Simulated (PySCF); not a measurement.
# C₄H₅F₂N: runs on many settings, part 2 of 2

PySCF 2.14.0. Atoms count from 0.

**4. Ultraviolet spectrum: PBE/def2-SVPD**

Job settings and geometry (Å):

```
{"job": {"kind": "uv", "xc": "PBE", "basis": "def2-SVPD", "nstates": 3, "ntriplets": 2, "tda": false, "scf": {"damp": 0.1}, "grid": 1}, "charge": 0, "multiplicity": 1}
N     -1.977290    -0.728446     0.800164
C     -0.878613    -1.054483     0.289539
C      0.238811    -0.191525    -0.128283
C      1.326480    -0.757082    -0.648736
F      2.379151    -0.052423    -1.072327
C      0.117170     1.303411     0.008338
F     -0.221935     1.661445     1.291204
H     -2.112104     0.265647     0.975494
H     -0.718550    -2.116089     0.118219
H      1.461730    -1.819714    -0.792223
H     -0.677210     1.687633    -0.645147
H      1.063557     1.800940    -0.222268
```

Level: TDDFT PBE/def2-SVPD, vertical, gas phase, core orbitals frozen in the response.

The program printed (excerpt; [...] marks lines left out):

```text
damping 0.10 in the first 6 cycles
final grid: 48800 points
cycle   1  E = -409.0043164652  dE =  7.979e-01  |g| = 6.370e-01  |ddm| = 6.323e+00
cycle   2  E = -408.7450616598  dE =  2.593e-01  |g| = 1.217e+00  |ddm| = 6.241e+00
cycle   3  E = -407.8536028236  dE =  8.915e-01  |g| = 2.258e+00  |ddm| = 8.632e+00
cycle   4  E = -395.1225131503  dE =  1.273e+01  |g| = 5.988e+00  |ddm| = 2.546e+01
cycle   5  E = -296.4775597648  dE =  9.864e+01  |g| = 1.413e+01  |ddm| = 7.391e+01
cycle   6  E = -190.5058107391  dE =  1.060e+02  |g| = 2.388e+01  |ddm| = 1.152e+02
cycle   7  E = -242.5112907487  dE = -5.201e+01  |g| = 1.528e+01  |ddm| = 1.250e+02
cycle   8  E = -304.5566218897  dE = -6.205e+01  |g| = 1.343e+01  |ddm| = 1.676e+02
cycle   9  E = -367.6194692317  dE = -6.306e+01  |g| = 6.939e+00  |ddm| = 1.545e+02
cycle  10  E = -336.9562184024  dE =  3.066e+01  |g| = 1.055e+01  |ddm| = 5.707e+01
[... 8 cycles left out ...]
cycle  19  E = -409.0425770840  dE = -3.689e-01  |g| = 5.049e-01  |ddm| = 2.321e+00
cycle  20  E = -409.0841527382  dE = -4.158e-02  |g| = 1.661e-01  |ddm| = 1.212e+00
cycle  21  E = -409.0892184005  dE = -5.066e-03  |g| = 6.783e-02  |ddm| = 3.969e-01
cycle  22  E = -409.0901196429  dE = -9.012e-04  |g| = 2.697e-02  |ddm| = 1.471e-01
cycle  23  E = -409.0902309905  dE = -1.113e-04  |g| = 1.283e-02  |ddm| = 6.030e-02
cycle  24  E = -409.0902735918  dE = -4.260e-05  |g| = 5.233e-03  |ddm| = 3.114e-02
cycle  25  E = -409.0902801996  dE = -6.608e-06  |g| = 9.113e-04  |ddm| = 9.124e-03
cycle  26  E = -409.0902804114  dE = -2.118e-07  |g| = 1.948e-04  |ddm| = 1.997e-03
cycle  27  E = -409.0902804188  dE = -7.410e-09  |g| = 4.056e-05  |ddm| = 4.006e-04
cycle  28  E = -409.0902804191  dE = -2.769e-10  |g| = 2.564e-05  |ddm| = 2.160e-04
converged SCF energy = -409.0902804191

Static polarisability (au): isotropic 61.767, principal 41.252 59.365 84.683

Singlet excitations
state   eV       nm        f      main configurations
  1   3.8518    321.9   0.00097   H->L 0.99
  2   5.6645    218.9   0.00461   H->L+1 0.97
  3   5.7687    214.9   0.14383   H-1->L 0.51, H->L+2 0.33, H-2->L 0.10

Triplet excitations (Tamm-Dancoff, eV): 3.3313 3.6560
```

It took 30 s on 1 thread of Intel Xeon Platinum 8488C, shared host; peak memory 0.58 GiB.

In short: HOMO -6.11 eV, LUMO -2.49 eV; lowest singlet 3.85 eV.

**5. Excited states and response: PBE0/def2-SVPD**

Settings changed since step 4:

```diff
@@ -1,2 +1,2 @@
-{"job": {"kind": "uv", "xc": "PBE", "basis": "def2-SVPD", "nstates": 3, "ntriplets": 2, "tda": false, "scf": {"damp": 0.1}, "grid": 1}, "charge": 0, "multiplicity": 1}
+{"job": {"kind": "uv", "xc": "PBE0", "basis": "def2-SVPD", "nstates": 12, "ntriplets": 0, "tda": false, "grid": 0, "scf": {"max_cycle": 78}}, "charge": 0, "multiplicity": 1}
 N     -1.977290    -0.728446     0.800164
```

Method: TDDFT PBE0/def2-SVPD, vertical, gas phase, core orbitals frozen in the response.

The program printed:

```text
final grid: 10680 points
cycle   1  E = -408.9637404445  dE =  9.302e-01  |g| = 6.303e-01  |ddm| = 5.850e+00
cycle   2  E = -408.8126087577  dE =  1.511e-01  |g| = 1.056e+00  |ddm| = 4.114e+00
cycle   3  E = -409.0423789743  dE = -2.298e-01  |g| = 1.257e-01  |ddm| = 3.249e+00
cycle   4  E = -409.0452540539  dE = -2.875e-03  |g| = 6.699e-02  |ddm| = 3.823e-01
cycle   5  E = -409.0461703907  dE = -9.163e-04  |g| = 1.273e-02  |ddm| = 1.866e-01
cycle   6  E = -409.0462025900  dE = -3.220e-05  |g| = 3.613e-03  |ddm| = 4.328e-02
cycle   7  E = -409.0462054404  dE = -2.850e-06  |g| = 7.627e-04  |ddm| = 9.889e-03
cycle   8  E = -409.0462055401  dE = -9.975e-08  |g| = 4.260e-04  |ddm| = 1.936e-03
cycle   9  E = -409.0462055821  dE = -4.197e-08  |g| = 1.239e-04  |ddm| = 9.201e-04
cycle  10  E = -409.0462055858  dE = -3.703e-09  |g| = 1.961e-05  |ddm| = 3.150e-04
cycle  11  E = -409.0462055859  dE = -6.855e-11  |g| = 1.103e-05  |ddm| = 1.115e-04
converged SCF energy = -409.0462055859

Static polarisability (au): isotropic 59.218, principal 40.030 56.180 81.445

Singlet excitations
state   eV       nm        f      main configurations
  1   4.5176    274.4   0.00207   H->L 0.96
  2   6.3162    196.3   0.45884   H-1->L 0.93
  3   6.6600    186.2   0.00663   H->L+1 0.60, H->L+2 0.31
  4   7.2141    171.9   0.01074   H-1->L+1 0.49, H-2->L 0.22, H-3->L 0.15
  5   7.2699    170.5   0.04613   H->L+2 0.50, H->L+1 0.24
  6   7.3044    169.7   0.00474   H-3->L 0.37, H-1->L+1 0.29, H-1->L+2 0.22
  7   7.3325    169.1   0.00533   H-1->L+2 0.49, H-3->L 0.34, H-2->L 0.10
  8   7.5426    164.4   0.04531   H-2->L 0.49, H-1->L+2 0.18, H-4->L 0.12
  9   7.7493    160.0   0.05216   H->L+3 0.87
 10   8.0010    155.0   0.00192   H-1->L+3 0.88
 11   8.0764    153.5   0.00017   H->L+4 0.80
 12   8.2640    150.0   0.00534   H-1->L+4 0.48, H-4->L 0.40
```

Run time: 16 s. Hardware: 1 thread of Intel Xeon Platinum 8488C, shared host; peak memory 0.9 GiB.

It converged, yet the result is unsound: grid level 0 is too coarse. Its HOMO lies at -7.70 eV, against -9.74 eV in step 2 (wB97X/6-31G), a different level, so the two don't compare directly.

**6. Shielding tensors: BHandHLYP/pcSseg-1**

Settings changed since step 5:

```diff
@@ -1,2 +1,2 @@
-{"job": {"kind": "uv", "xc": "PBE0", "basis": "def2-SVPD", "nstates": 12, "ntriplets": 0, "tda": false, "grid": 0, "scf": {"max_cycle": 78}}, "charge": 0, "multiplicity": 1}
+{"job": {"kind": "nmr", "xc": "BHandHLYP", "basis": "pcSseg-1", "pop": true, "scf": {"conv": 1e-08}}, "charge": 0, "multiplicity": 1}
 N     -1.977290    -0.728446     0.800164
```

Method: GIAO BHandHLYP/pcSseg-1 NMR shielding, non-relativistic, gas phase.

The program printed:

```text
final grid: 105896 points
cycle   1  E = -409.4582549824  dE =  1.143e+00  |g| = 7.352e-01  |ddm| = 3.112e+00
cycle   2  E = -409.4225046576  dE =  3.575e-02  |g| = 9.010e-01  |ddm| = 1.415e+00
cycle   3  E = -409.5685432825  dE = -1.460e-01  |g| = 7.841e-02  |ddm| = 8.918e-01
cycle   4  E = -409.5694959091  dE = -9.526e-04  |g| = 5.642e-02  |ddm| = 9.340e-02
cycle   5  E = -409.5701424859  dE = -6.466e-04  |g| = 8.918e-03  |ddm| = 5.951e-02
cycle   6  E = -409.5701621415  dE = -1.966e-05  |g| = 2.846e-03  |ddm| = 1.336e-02
cycle   7  E = -409.5701643208  dE = -2.179e-06  |g| = 9.181e-04  |ddm| = 3.880e-03
cycle   8  E = -409.5701645996  dE = -2.788e-07  |g| = 3.493e-04  |ddm| = 2.320e-03
cycle   9  E = -409.5701646260  dE = -2.643e-08  |g| = 1.408e-04  |ddm| = 3.805e-04
cycle  10  E = -409.5701646307  dE = -4.699e-09  |g| = 1.931e-05  |ddm| = 2.351e-04
converged SCF energy = -409.5701646307

GIAO shielding tensors (ppm)
atom      isotropic    diamagn.    paramagn.     s11        s22        s33       span
  0 N     -101.365     324.497    -425.862   -450.782   -113.439    260.127    710.909
  1 C       20.734     246.435    -225.701    -97.846     36.806    123.243    221.089
  2 C       58.292     265.477    -207.185    -38.513     65.757    147.633    186.146
  3 C       17.524     248.323    -230.799    -74.593     48.063     79.103    153.696
  4 F      312.090     472.926    -160.836    223.409    274.831    438.029    214.620
  5 C      110.948     237.468    -126.520     75.551     86.309    170.984     95.432
  6 F      439.546     473.758     -34.213    404.144    435.031    479.462     75.319
  7 H       20.428      34.669     -14.242     10.109     22.930     28.244     18.135
  8 H       24.095      29.515      -5.420     21.639     23.396     27.251      5.612
  9 H       24.765      30.217      -5.452     22.336     24.638     27.320      4.984
 10 H       26.643      28.799      -2.156     23.385     26.565     29.977      6.592
 11 H       26.039      28.512      -2.473     21.226     26.142     30.749      9.524
```

Run time: 18 s. Hardware: 1 thread of Intel Xeon Platinum 8488C, shared host; peak memory 0.87 GiB.

Shifts follow as δ = σ(reference) − σ, with reference shieldings (ppm) from runs at the same level and on the same kind of geometry: ¹H TMS 31.90, ¹³C TMS 186.6, ¹⁹F CFCl3 198.6, ¹⁵N NH3 267.1. The references are single molecules in the gas phase, so shifts against H2O, NH3, PH3, H3PO4 or CFCl3 are not on the usual liquid scales and can be off by tens of ppm. Atoms listed in one row are averaged.

| atoms | environment | σ (ppm) | δ (ppm) |
| --- | --- | --- | --- |
| C3 | alkene CH bonded to F | 17.5 | 169.1 |
| C1 | C=N carbon | 20.7 | 165.8 |
| C2 | fully substituted alkene carbon | 58.3 | 128.3 |
| C5 | allylic sp3 CH2 bonded to F | 110.9 | 75.6 |
| H7 | hydrogen on an imine nitrogen | 20.43 | 11.47 |
| H8 | hydrogen on a C=N carbon | 24.10 | 7.80 |
| H9 | hydrogen on an alkene CH bonded to F | 24.76 | 7.13 |
| H10, H11 | hydrogen on an allylic sp3 CH2 bonded to F | 26.34 | 5.56 |
| N0 | imine nitrogen | -101.4 | 368.5 |
| F4 | vinylic fluorine | 312.1 | -113.5 |
| F6 | fluorine on an sp3 carbon | 439.5 | -241.0 |

Charges from the same density, by scheme (e):

| atoms | Mulliken | IAO | Hirshfeld | ESP fit |
| --- | --- | --- | --- | --- |
| N0 | -0.34 | -0.44 | -0.24 | -0.76 |
| C1 | 0.17 | 0.06 | 0.05 | 0.35 |
| C2 | -0.48 | -0.10 | -0.03 | -0.14 |
| C3 | 0.40 | 0.19 | 0.08 | -0.05 |
| F4 | -0.30 | -0.28 | -0.08 | -0.12 |
| C5 | 0.35 | 0.06 | 0.03 | 0.24 |
| F6 | -0.37 | -0.34 | -0.12 | -0.27 |

Mayer bond orders: N0–C1 2.06, C1–C2 0.99, C2–C3 1.80, C3–F4 0.92, C2–C5 1.01, C5–F6 0.85.

**7. Side by side: electronic excitations**

Excitations and ground-state properties, with basis size and wall time:

| run | lowest singlet (eV) | brightest (eV) | f | gap (eV) | α (Å³) | μ (D) | functions | time |
| --- | --- | --- | --- | --- | --- | --- | --- | --- |
| wB97X/6-31G | 4.71 | 6.78 | 0.535 | 10.66 | 6.78 | 2.67 | 73 | 12 s |
| PW91/cc-pVDZ in dimethylsulfoxide | 4.21 | 6.38 | 0.413 | 3.93 | 9.82 | 3.09 | 123 | 9.2 s |
| PBE/def2-SVPD | 3.85 | 5.77 | 0.144 | 3.62 | 9.15 | 2.55 | 186 | 30 s |

**8. Outcome**

What follows sums up all 2 parts.

| quantity | value |
| --- | --- |
| lowest singlet (wB97X/6-31G) | 4.71 eV (263 nm), f = 0.005 |
| brightest single state of those computed | state 2, 6.78 eV, f = 0.535 |
| lowest triplet | 3.75 eV |
| potential on the surface of density 0.002 e/bohr³, 1st and 99th percentile | -2.17 V and 1.71 V |
| ¹³C shifts against TMS (BHandHLYP/pcSseg-1) | 169.1, 165.8, 128.3, 75.6 ppm |
| ¹H shifts against TMS (BHandHLYP/pcSseg-1, means over atoms taken as alike) | 11.47, 7.80, 7.13, 5.56 ppm |
| ¹⁵N shifts against NH3 (BHandHLYP/pcSseg-1) | 368.5 ppm |
| ¹⁹F shifts against CFCl3 (BHandHLYP/pcSseg-1) | -113.5, -241.0 ppm |
| range of the lowest singlet | 3.85 to 4.71 eV |
| property runs in this session | 5, of which 0 failed and 1 gave unsound results |

What this shows: Single values in the summary come from the first sound run of each kind (wB97X/6-31G; BHandHLYP/pcSseg-1), which need not be the best level. The first singlet state (HOMO→LUMO 0.87, HOMO→LUMO+1 0.10) lies at 4.71 eV and is weak; of the 12 states computed, the strongest absorption comes from state 2 at 6.78 eV. The lowest triplet lies 0.96 eV below the lowest singlet (triplets in Tamm-Dancoff, singlets in full TDDFT). The basis of wB97X/6-31G has no diffuse functions, so Rydberg states are missing and the high states are unreliable. At BHandHLYP/pcSseg-1: The largest span, 711 ppm, is at N0, where the paramagnetic term is -426 ppm. The lowest singlet runs from 3.85 eV (PBE/def2-SVPD) to 4.71 eV (wB97X/6-31G), while the orbital gap spans 3.62 to 10.66 eV. Some runs use the Tamm-Dancoff approximation and others full TDDFT, which shifts states apart from functional and basis. The lowest state need not be the same one in every run. The runs solved for a few states only, so the brightest column depends on that window.
